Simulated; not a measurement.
# Gd (P6_3/mmc): comparison of magnetic orders, by script

Computed with an electronic-structure code through its Python package. Level of theory: DFT PBE, plane waves, PAW.

## 1. The system

Symmetry: P6_3/mmc, No. 194, hexagonal system. Conventional cell: a = 3.636 Å, b = 3.636 Å, c = 5.783 Å, α = 90.00°, β = 90.00°, γ = 120.00°. Around Gd (site symmetry -6m2) lie 12 Gd at 3.57 to 3.64 Å.

No structure file is read: the coordinates are typed or built in the script.

## 2. The code

File orders.py:

```python
import dft as az
import numpy as np

TOLERANCE = 1e-07
KMESH = (9, 9, 5)
FUNCTIONAL = "pbe"
FILLING = "gaussian"
WIDTH_EV = 0.15


def count_gap(report):
    # lowest empty less highest filled band, counting bands; zero where they overlap
    return max(report.get("gap_by_band_count_ev") or 0.0, 0.0)

CELL = [
    (3.636, 0.0, 0.0),
    (-1.818, 3.14887, 0.0),
    (0.0, 0.0, 5.7826),
]
ATOMS = [
    ("Gd", (1 / 3, 2 / 3, 0.25)),
    ("Gd", (2 / 3, 1 / 3, 0.75)),
]


def ordered(moments):
    crystal = az.Crystal(lattice=az.Lattice.of(CELL))
    for (symbol, position), moment in zip(ATOMS, moments):
        crystal = crystal.atom(symbol, position, moment=moment or None)
    return crystal

orders = {
    "FM": [7, 7],
    "AFM": [7, -7],
}

rows = []
for label, moments in orders.items():
    calc = (
        ordered(moments).calculation()
        .scf(tolerance=TOLERANCE)
        .pseudopotentials("paw")
        .kpoints(mesh=KMESH)
        .functional(FUNCTIONAL)
        .occupations(FILLING, width=WIDTH_EV)
        .spin("collinear")
        .band_table()
    )
    summary = calc.run().report
    rows.append((label, summary["free_energy_ev"], summary["magnetization_mub"], summary["absolute_magnetization_mub"], max(abs(m) for m in summary["site_moments_mub"]), count_gap(summary)))
    print(label, "site moments:", [round(m, 2) for m in summary["site_moments_mub"]])

plain = ordered([0] * len(ATOMS)).calculation()
plain = plain.scf(tolerance=TOLERANCE).pseudopotentials("paw")
plain = plain.kpoints(mesh=KMESH)
plain = plain.functional(FUNCTIONAL)
plain = plain.occupations(FILLING, width=WIDTH_EV)
plain = plain.band_table()
summary = plain.run().report
rows.append(("NM", summary["free_energy_ev"], 0.0, 0.0, 0.0, count_gap(summary)))

lowest = min(row[1] for row in rows)
rows = [(row[0], 1000 * (row[1] - lowest) / 2, *row[2:]) for row in sorted(rows, key=lambda row: row[1])]
for row in rows:
    print("; ".join(f"{name} = {round(v, 4) if isinstance(v, float) else v}" for name, v in zip(["order", "meV/magnetic atom", "net muB", "absolute muB", "largest site muB", "gap by band count eV"], row)))
print("lowest of these starts:", rows[0][0])
```

## 3. The calls as engine input

The package turns the script's settings into the engine's input (first run):

```yaml
crystal:
  lattice:
    - [3.636, 0.0, 0.0]
    - [-1.818, 3.14887, 0.0]
    - [0.0, 0.0, 5.7826]
  atoms:
    - { symbol: Gd, position: [0.3333333333333333, 0.6666666666666666, 0.25], spin: 7.0 }
    - { symbol: Gd, position: [0.6666666666666666, 0.3333333333333333, 0.75], spin: 7.0 }
kpoints:
  mp_grid:
    grid: [9, 9, 5]
hamiltonian:
  xc: pbe
  pseudopotentials:
    kind: paw
magnetization:
  spin_polarized: true
scf:
  convergence:
    dr2_threshold: 1.0e-07
  occupations:
    method: gaussian
    width: 0.15
output:
  eigenvalues: true
```

## 4. Running it

Started as:

```sh
$ python orders.py
```

What time and memory should one allow on 1 thread of Arm Neoverse V2, shared host?

About 28 s, with a peak of 0.51 GiB.
